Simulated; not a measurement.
# A two-dimensional sheet of ZnSe of the honeycomb type: a line through a two-coordinate scan, part 2 of 2

Aim: follow the energy of a two-dimensional sheet of ZnSe of the honeycomb type (2 atoms in the cell) along one coordinate, buckling: height of Zn1 above Se2, with the other held at lattice constant a of the sheet (both vectors scaled alike) = 4.073 Å.

DFT PBE+D3(BJ), scalar-relativistic, plane waves, PAW. The steps go on from the part before.

### 10 The run at (4.073 Å, 0.714 Å)

input.yaml

```yaml
crystal:
  lattice:
    - [4.073, 0.0, 0.0]
    - [-2.0365, 3.5273214696, 0.0]
    - [0.0, 0.0, 28.0]
  atoms:
    - { symbol: Zn, position: [0.3333333333, 0.6666666667, 0.51275] }
    - { symbol: Se, position: [0.6666666667, 0.3333333333, 0.48725] }
  periodic: [true, true, false]
basis:
  ecutwfc: 420
kpoints:
  mp_grid: { grid: [9, 9, 1] }
hamiltonian:
  xc: pbe
  pseudopotentials: { kind: paw, paw: { folder: soft_1 } }
  dispersion: d3bj
scf:
  occupations: { method: gaussian, width: 0.02 }
output:
  forces: true
  stress: true
  eigenvalues: true
  write_density: true
  write_potential: true
  elf: true
  volumetric_format: npy
```

The run is started by

```console
$ dft run input.yaml --threads 1 --pin off --max-ram 3072MiB --backend cpu --events-out ev --progress --plain --runs-dir out
```

Log:

```text
Warning: RAYON_NUM_THREADS=1 ignored (pool sized by the plan → 1); use --threads N
Engine: dft, x86_64-unknown-linux-gnu
Pseudopotentials: kind: paw
Pseudopotential: Zn, paw, valence charge 12, recommended cutoff 420 eV (normal), <dir>
Pseudopotential: Se, paw, valence charge 16, recommended cutoff 420 eV (normal), <dir>
Functional definition: PBE
  parameter kappa = 0.804
  parameter beta = 0.06672455060314922
  exchange = pbe_x(kappa = kappa, mu = beta*pi^2/3)
  correlation = pbe_c(beta = beta)
Crystal: 2 atoms, lattice volume = 402.270 Å³
Basis set: ecut = 420 eV, 7857 PW (Γ), exchange–correlation on 60×60×384 points (8 copies of the dense FFT grid, shifted against one another)
Bands: 18, of which v1, the nominal top of the filled ones, is band 14 counted from 1 (13 counted from 0)
Symmetry: 6 space group operations
Space group: P3m1 (ITA 156), of the structure as read, at distance tolerance 7.4e-5 Å
k-points: 12 of 81 (time reversal used)
Non-local potential: Zn, projectors of the file, l = 0: 2, l = 1: 2, l = 2: 3, l = 3: 1
Non-local potential: Se, projectors of the file, l = 0: 2, l = 1: 2, l = 2: 3, l = 3: 1
PAW form: soft (Blöchl's): semilocal exchange-correlation on the pseudo side does not see the compensation charge
PAW one-centre angular grid: Zn, 590 points (default); XC on 64 Gauss nodes
PAW one-centre angular grid: Se, 590 points (default); XC on 64 Gauss nodes
Initial density: superposition of atomic densities (neutral atoms: chi_scale 0, normalization atom)
Initial wavefunctions: pseudopotential atomic-orbital guess
Functional: x = pbe(κ = 0.804, μ = 0.2195149727645171), c = pbe(β = 0.06672455060314922)
SCF iter   1: F=—  HF=-8789.695825 eV  |F-HF|=—  |Δ(HF+E_count)|=         —  Δρ=1.35e-2  dr2=2.01e0  ethr=3.10e-3  ⟨swp⟩=10.2  Hψ=1567  notcnv=0
preconditioner: auto → none  [insulator: Δε(μ)=2.238 eV  Ē_g=10.132 eV  σ=0.020 eV  W_gap=1.00  n_scr=14 (ndim 8)  ℏωp=7.9 eV  f_vac=0.825  D(μ)=0.00/eV (n_scr^D=0)  ε∞_Penn≈1.6]
SCF iter   2: F=—  HF=-8789.622371 eV  |F-HF|=—  |Δ(HF+E_count)|=   7.35e-2  Δρ=1.25e-2  dr2=2.22e0  ethr=3.10e-3  ⟨swp⟩=5.0  Hψ=593  notcnv=0
SCF iter   3: F=—  HF=-8789.208268 eV  |F-HF|=—  |Δ(HF+E_count)|=   4.14e-1  Δρ=4.21e-3  dr2=1.04e-1  ethr=3.10e-3  ⟨swp⟩=3.9  Hψ=512  notcnv=0
SCF iter   4: F=—  HF=-8789.189452 eV  |F-HF|=—  |Δ(HF+E_count)|=   1.88e-2  Δρ=1.55e-3  dr2=9.36e-3  ethr=3.72e-4  ⟨swp⟩=3.6  Hψ=504  notcnv=0
SCF iter   5: F=—  HF=-8789.188970 eV  |F-HF|=—  |Δ(HF+E_count)|=   4.82e-4  Δρ=7.69e-4  dr2=1.30e-3  ethr=3.34e-5  ⟨swp⟩=2.8  Hψ=432  notcnv=0
SCF iter   6: F=—  HF=-8789.188917 eV  |F-HF|=—  |Δ(HF+E_count)|=   5.32e-5  Δρ=1.43e-4  dr2=4.44e-5  ethr=4.66e-6  ⟨swp⟩=2.9  Hψ=402  notcnv=0
SCF iter   7: F=—  HF=-8789.188951 eV  |F-HF|=—  |Δ(HF+E_count)|=   3.45e-5  Δρ=6.42e-5  dr2=1.14e-5  ethr=1.59e-7  ⟨swp⟩=2.3  Hψ=398  notcnv=0
SCF iter   8: F=—  HF=-8789.188951 eV  |F-HF|=—  |Δ(HF+E_count)|=   3.20e-7  Δρ=1.86e-5  dr2=2.87e-6  ethr=4.09e-8  ⟨swp⟩=2.9  Hψ=417  notcnv=0
SCF iter   9: F=—  HF=-8789.188950 eV  |F-HF|=—  |Δ(HF+E_count)|=   9.16e-7  Δρ=5.55e-6  dr2=3.26e-7  ethr=1.02e-8  ⟨swp⟩=2.8  Hψ=439  notcnv=0
SCF iter  10: F=-8789.188950 eV  HF=-8789.188950 eV  |F-HF|=4.23e-9  |Δ(HF+E_count)|=   1.10e-7  Δρ=8.75e-7  dr2=4.12e-9  ethr=3.57e-10  ⟨swp⟩=16.0  Hψ=2087  notcnv=0
SCF 1 converged in 10 iterations: F = -8789.188950 eV  dr2 = 4.12e-9
SCF converged after 10 iterations
Free energy (F): -8789.188950 eV
Harris-Foulkes:  -8789.188950 eV  (|F-HF|=4.23e-9)
Internal energy: -8789.188950 eV  (E = F + TS)
E sigma→0 (E₀):  -8789.188950 eV
Fermi energy:    -4.485284 eV
--- Per-component energies (eV) ---
  E_band       = -709.625339
  E_kinetic    = 255.047056
  E_local      = -36005.525923  (includes V_loc(G=0)·N_el)
  E_nonlocal   = 466.346085
  E_hartree    = 17661.036864
  E_xc         = -161.633626
  E_vxc        = -138.725439  (∫ρ·V_xc dr)
  E_paw        = -4028.214313  (= ΣΔE_a)
  E_vpaw       = -608.846063  (= ΣTr[D̂ρ^β])
  E_aug_tail   = -0.000630  (compensation charges beyond the density's cutoff)
  E_ewald      = 13024.023456
  E_disp       = -0.267919  (pairwise vdW)
  E_smearing   = -0.000000  (= −TS)
  E_closure    = -0.000000  (closes the sum)
  Σ components = -8789.188950   (vs F -8789.188950, Δ=0.00e0)
--- Forces (eV/Å), atoms counted from 1 ---
  atom   1  Zn    -0.00000000     0.00000000    -0.81460979
  atom   2  Se     0.00000000    -0.00000000     0.81461769
  max |Σ_I F_I| component: 7.90e-6 eV/Å
--- 2D stress c σ (N/m, compression-positive) ---
       -1.530043       0.000000       0.000000
        0.000000      -1.530043       0.000000
        0.000000       0.000000       0.000000
  P = ½ c Tr σ = -1.5300 N/m
--- Band table (eV; the first three rows and the last of 12) ---
  k-point 0: bands = ["-51.8211", "-51.8211", "-51.7817", "-51.7817", "-51.7708", "-17.5118", "-11.6209", "-11.6209", "-11.4142", "-11.3591", "-11.3591", "-7.5026", "-5.4022", "-5.4022", "-3.5686", "-1.5448 (-1.5450°)", "-0.4269", "0.3178"]
  k-point 1: bands = ["-51.8211", "-51.8211", "-51.7817", "-51.7817", "-51.7708", "-17.4559", "-11.6181", "-11.6065", "-11.4060", "-11.3611", "-11.3571", "-7.4903", "-6.0936", "-5.5615", "-3.0437", "-1.2785 (-1.2787°)", "-0.2765", "0.4354"]
  k-point 2: bands = ["-51.8212", "-51.8211", "-51.7818", "-51.7817", "-51.7708", "-17.3080", "-11.5995", "-11.5714", "-11.3970", "-11.3493", "-11.3490", "-7.8787", "-6.6723", "-5.9243", "-2.5758", "-0.9120 (-0.9121°)", "0.0327", "0.5237"]
  k-point 11: bands = ["-51.8211", "-51.8210", "-51.7818", "-51.7818", "-51.7707", "-16.9134", "-11.5228", "-11.4611", "-11.4025", "-11.3369", "-11.0929", "-9.3818", "-7.8585", "-5.9378", "-2.3995", "0.5420", "1.7098", "1.7416"]
  ° read free of the cell's end (the report's vacuum.weakly_bound_levels)
```

It took 8.8 s on 1 thread of Intel Xeon Platinum 8488C (Sapphire Rapids), shared host; peak memory 0.56 GiB.

Read from this run: gap on the mesh 1.83 eV; ionisation potential 4.68 eV (top face), 6.12 eV (bottom face); electron affinity 2.85 eV (top face), 4.29 eV (bottom face).

Plane-averaged electrostatic potential energy of an electron across the slab, counted from the valence-band top:

z (Å), V (eV) and a bar:
```
     7.87       6.12 ##############################
     8.17       6.12 ##############################
     8.46       6.12 ##############################
     8.75       6.12 ##############################
     9.04       6.12 ##############################
     9.33       6.12 ##############################
     9.62       6.12 ##############################
     9.92       6.12 ##############################
    10.21       6.12 ##############################
    10.50       6.12 ##############################
    10.79       6.11 ##############################
    11.08       6.10 ##############################
    11.37       6.07 ##############################
    11.67       6.01 ##############################
    11.96       5.85 #############################
    12.25       5.47 #############################
    12.54       4.58 ###########################
    12.83       2.42 #######################
    13.12       0.04 ##################
    13.42      -1.03 ################
    13.71      -3.58 ##########
    14.00      -7.39 ###
    14.29      -8.74 
    14.58      -5.75 ######
    14.87      -1.51 ###############
    15.17       2.09 ######################
    15.46       3.66 #########################
    15.75       4.20 ##########################
    16.04       4.46 ###########################
    16.33       4.58 ###########################
    16.62       4.63 ###########################
    16.92       4.66 ###########################
    17.21       4.67 ###########################
    17.50       4.68 ###########################
    17.79       4.68 ###########################
    18.08       4.68 ###########################
    18.37       4.68 ###########################
    18.67       4.68 ###########################
    18.96       4.68 ###########################
    19.25       4.68 ###########################
    19.54       4.68 ###########################
    19.83       4.68 ###########################
    20.12       4.68 ###########################
```

Density in a lattice plane of the grid's cell (edges 4.07 and 28.00 Å, at 0.333 of the third edge), which holds Se.

Ten even steps from '0' (-0.01 e/Å³) to '9' (15.49 e/Å³):
```
000000
000000
000000
000000
000000
000000
000000
000000
000000
000090
000000
000000
000000
000000
000000
000000
000000
000000
000000
000000
```
Columns run along the first of these edges and rows up along the second, over one cell in 6 and 20 even steps from the bottom left corner. Atoms in the plane (fractional): Se at (0.67, 0.49).

ELF in the same plane.

Ten even steps from ' ' (0.00) to '@' (0.87):
```
            
            
            
            
            
            
            
            
::..::==++==
++::++%%::%%
==  ==@@@@@@
      ..::..
            
            
            
            
            
            
            
            
```
Columns run along the first of these edges and rows up along the second, over one cell in 6 and 20 even steps from the bottom left corner. Atoms in the plane (fractional): Se at (0.67, 0.49).

Both are smooth fields of the valence electrons: close to the nuclei they are not physical.

Outside the cores ELF peaks at 0.87 beside Se, off the lines to its neighbours, 1.0 Å from Se; 0.81 on the Se–Zn line, 0.9 Å from Se.

### 11 Changed: mixing.algorithm broyden, mixing.beta 0.7, mixing.ndim 4

input.yaml: that of step 10 with these lines changed.

```diff
@@ -19,9 +19,6 @@
   occupations: { method: gaussian, width: 0.02 }
+  mixing: { algorithm: broyden, beta: 0.7, ndim: 4 }
 output:
   forces: true
+  eigenvalues: true
   stress: true
-  eigenvalues: true
-  write_density: true
-  write_potential: true
-  elf: true
-  volumetric_format: npy
```

The run is started by

```console
$ dft run input.yaml --threads 1 --pin off --max-ram 3072MiB --backend cpu --events-out ev --progress --plain --runs-dir out
```

Log, shortened:

```text
Warning: RAYON_NUM_THREADS=1 ignored (pool sized by the plan → 1); use --threads N
[...]
[... 4 set-up lines as earlier in the session ...]
[...]
Crystal: 2 atoms, lattice volume = 402.270 Å³
Basis set: ecut = 420 eV, 7857 PW (Γ), exchange–correlation on 60×60×384 points (8 copies of the dense FFT grid, shifted against one another)
Bands: 18, of which v1, the nominal top of the filled ones, is band 14 counted from 1 (13 counted from 0)
[... 2 set-up lines as earlier in the session ...]
k-points: 12 of 81 (time reversal used)
[...]
SCF iter   1: F=—  HF=-8789.695821 eV  |F-HF|=—  |Δ(HF+E_count)|=         —  Δρ=1.35e-2  dr2=2.01e0  ethr=3.10e-3  ⟨swp⟩=10.2  Hψ=1567  notcnv=0
[...]
SCF converged after 9 iterations
Stability not checked: this state was not tested for a lower state beside it, because the mixer in use, unlike msr1, does not test its closes by its own steps (another_mixer; see scf.mixing.algorithm and scf.lower_state_search)
Free energy (F): -8789.188950 eV
[...]
E sigma→0 (E₀):  -8789.188950 eV
Fermi energy:    -4.485427 eV
[...]
--- Forces (eV/Å), atoms counted from 1 ---
  atom   1  Zn    -0.00000000     0.00000000    -0.81465442
  atom   2  Se     0.00000000    -0.00000000     0.81462661
[...]
--- 2D stress c σ (N/m, compression-positive) ---
       -1.530052       0.000000       0.000000
        0.000000      -1.530052       0.000000
        0.000000       0.000000       0.000000
  P = ½ c Tr σ = -1.5301 N/m
--- Band table (eV; the first three rows and the last of 12) ---
  k-point 0: bands = ["-51.8213", "-51.8213", "-51.7819", "-51.7819", "-51.7710", "-17.5119", "-11.6208", "-11.6208", "-11.4140", "-11.3589", "-11.3589", "-7.5027", "-5.4023", "-5.4023", "-3.5687", "-1.5448 (-1.5450°)", "-0.4246", "0.3183"]
[...]
  ° read free of the cell's end (the report's vacuum.weakly_bound_levels)
```

Run time: 7.2 s. Hardware: 1 thread of Intel Xeon Platinum 8488C (Sapphire Rapids), shared host; peak memory 0.55 GiB.

```csv
run,ending,energy change,gap (eV),force (eV/Å),cycles,time
step 10,converged,0,1.83,0.81,10,8.8 s
variant,converged,0.0 meV/atom,1.83,0.81,9,7.2 s
```

The changed mixing doesn't alter the result here (within 0.5 meV/atom).

### 12 Point (4.073 Å, 0.857 Å)

input.yaml: that of step 10 with these lines changed.

```diff
@@ -6,4 +6,4 @@
   atoms:
-    - { symbol: Zn, position: [0.3333333333, 0.6666666667, 0.51275] }
-    - { symbol: Se, position: [0.6666666667, 0.3333333333, 0.48725] }
+    - { symbol: Zn, position: [0.3333333333, 0.6666666667, 0.5153035714] }
+    - { symbol: Se, position: [0.6666666667, 0.3333333333, 0.4846964286] }
   periodic: [true, true, false]
```

The run is started by

```console
$ dft run input.yaml --threads 1 --pin off --max-ram 3072MiB --backend cpu --events-out ev --progress --plain --runs-dir out
```

Log, shortened:

```text
[...]
SCF converged after 9 iterations
Free energy (F): -8789.041217 eV
[...]
E sigma→0 (E₀):  -8789.041217 eV
Fermi energy:    -4.338216 eV
[...]
--- Forces (eV/Å), atoms counted from 1 ---
  atom   1  Zn    -0.00000000     0.00000000    -1.25990178
  atom   2  Se     0.00000000    -0.00000000     1.25990676
[...]
--- 2D stress c σ (N/m, compression-positive) ---
       -1.956796       0.000000       0.000000
        0.000000      -1.956796       0.000000
        0.000000       0.000000       0.000000
  P = ½ c Tr σ = -1.9568 N/m
--- Band table (eV; the first three rows and the last of 12) ---
  k-point 0: bands = ["-51.6758", "-51.6758", "-51.6601", "-51.6601", "-51.6563", "-17.2553", "-11.4168", "-11.4168", "-11.2936", "-11.2061", "-11.2061", "-7.5591", "-5.1850", "-5.1850", "-3.4916", "-1.6324 (-1.6326°)", "-0.5619", "0.2434"]
[...]
  ° read free of the cell's end (the report's vacuum.weakly_bound_levels)
```

Wall time 8.5 s (1 thread of Intel Xeon Platinum 8488C (Sapphire Rapids), shared host); peak memory 0.56 GiB.

Read from this run: gap on the mesh 1.69 eV; ionisation potential 4.33 eV (top face), 6.04 eV (bottom face); electron affinity 2.64 eV (top face), 4.34 eV (bottom face).

Density in a lattice plane of the grid's cell (edges 4.07 and 28.00 Å, at 0.333 of the third edge), which holds Se.

Ten even steps from ' ' (-0.01 e/Å³) to '@' (8.78 e/Å³):
```
            
            
            
            
            
            
            
            
            
      ..@@..
            
            
            
            
            
            
            
            
            
            
```
Columns run along the first of these edges and rows up along the second, over one cell in 6 and 20 even steps from the bottom left corner. Atoms in the plane (fractional): Se at (0.67, 0.48).

ELF in the same plane.

Values, 12 rows by 6 columns:
```
0.00 0.00 0.00 0.00 0.00 0.00
0.00 0.00 0.00 0.00 0.00 0.00
0.00 0.00 0.00 0.00 0.00 0.00
0.00 0.00 0.00 0.00 0.00 0.00
0.05 0.05 0.05 0.08 0.10 0.08
0.51 0.18 0.51 0.75 0.33 0.75
0.08 0.00 0.08 0.43 0.56 0.43
0.00 0.00 0.00 0.00 0.00 0.00
0.00 0.00 0.00 0.00 0.00 0.00
0.00 0.00 0.00 0.00 0.00 0.00
0.00 0.00 0.00 0.00 0.00 0.00
0.00 0.00 0.00 0.00 0.00 0.00
```
Columns run along the first of these edges and rows up along the second, over one cell in 6 and 12 even steps from the bottom left corner. Atoms in the plane (fractional): Se at (0.67, 0.48).

Both are smooth fields of the valence electrons: close to the nuclei they are not physical.

The highest ELF values outside the cores: 0.86 beside Se, off the lines to its neighbours, 1.0 Å from Se; 0.81 on the Se–Zn line, 0.9 Å from Se.

### 13 Grid point (4.073 Å, 1.000 Å)

input.yaml

```yaml
crystal:
  lattice:
    - [4.073, 0.0, 0.0]
    - [-2.0365, 3.5273214696, 0.0]
    - [0.0, 0.0, 28.0]
  atoms:
    - { symbol: Zn, position: [0.3333333333, 0.6666666667, 0.5178571429] }
    - { symbol: Se, position: [0.6666666667, 0.3333333333, 0.4821428571] }
  periodic: [true, true, false]
basis:
  ecutwfc: 420
kpoints:
  mp_grid: { grid: [9, 9, 1] }
hamiltonian:
  xc: pbe
  pseudopotentials: { kind: paw, paw: { folder: soft_1 } }
  dispersion: d3bj
scf:
  occupations: { method: gaussian, width: 0.02 }
output:
  forces: true
  stress: true
  eigenvalues: true
```

The run is started by

```console
$ dft run input.yaml --threads 1 --pin off --max-ram 3072MiB --backend cpu --events-out ev --progress --plain --runs-dir out
```

Log, shortened:

```text
[...]
SCF converged after 9 iterations
Free energy (F): -8788.827338 eV
[...]
E sigma→0 (E₀):  -8788.827338 eV
Fermi energy:    -4.234291 eV
[...]
--- Forces (eV/Å), atoms counted from 1 ---
  atom   1  Zn    -0.00000000     0.00000000    -1.73207233
  atom   2  Se     0.00000000    -0.00000000     1.73208726
[...]
--- 2D stress c σ (N/m, compression-positive) ---
       -2.288090       0.000000       0.000000
        0.000000      -2.288090       0.000000
        0.000000       0.000000       0.000000
  P = ½ c Tr σ = -2.2881 N/m
--- Band table (eV; the first three rows and the last of 12) ---
  k-point 0: bands = ["-51.5399", "-51.5363", "-51.5363", "-51.5270", "-51.5270", "-16.9898", "-11.2391", "-11.2391", "-11.1807", "-11.0706", "-11.0706", "-7.6213", "-4.9547", "-4.9547", "-3.5140", "-1.6396 (-1.6399°)", "-0.6758", "0.1353"]
[...]
  ° read free of the cell's end (the report's vacuum.weakly_bound_levels)
```

It took 6.8 s on 1 thread of Intel Xeon Platinum 8488C (Sapphire Rapids), shared host; peak memory 0.55 GiB.

This gives gap on the mesh 1.44 eV; ionisation potential 3.98 eV (top face), 5.93 eV (bottom face); electron affinity 2.54 eV (top face), 4.49 eV (bottom face).

### 14 Results

This closing draws on all 2 parts.

| buckling: height of Zn1 above Se2 (Å) | step | energy (meV/atom) | slope (meV/atom per Å) | band gap on the k-mesh (eV) |
| --- | --- | --- | --- | --- |
| 0.000 | 3 | 1.3 | 0 | 1.79 |
| 0.143 | 4 | 0.41 | −10 | 1.83 |
| 0.286 | 5 | 0 | 12 | 1.86 |
| 0.429 | 6 | 6 | 86 | 1.88 |
| 0.571 | 9 | 27 | 220 | 1.88 |
| 0.714 | 10 | 72 | 407 | 1.83 |
| 0.857 | 12 | 146 | 630 | 1.69 |
| 1.000 | 13 | 252 | 866 | 1.44 |

Energies count from the lowest point of the line. Slopes come from the forces (and the stress, where the cell changes), not from differences of energies.

```csv
run,outcome
"step 7, run with mp_grids.grid [9, 9, 1], grid left out (against step 6)",refused
"step 11, run with mixing.algorithm broyden, mixing.beta 0.7, mixing.ndim 4 (against step 10)",0.0 meV/atom
```

What this shows: The lowest point of the line is at 0.286 Å. A fit to energies and slopes at the lowest point and its two neighbours puts the minimum at 0.2417 Å, with a curvature of about 210 meV/atom per Å². The highest point computed, at 1.000 Å, lies 252 meV/atom above the lowest. This is one cut through a surface in two coordinates; it holds the lowest point sampled, which need not be a minimum.

These are semilocal Kohn-Sham gaps, which aren't the measured quantity. Such gaps usually fall short of the measured ones.
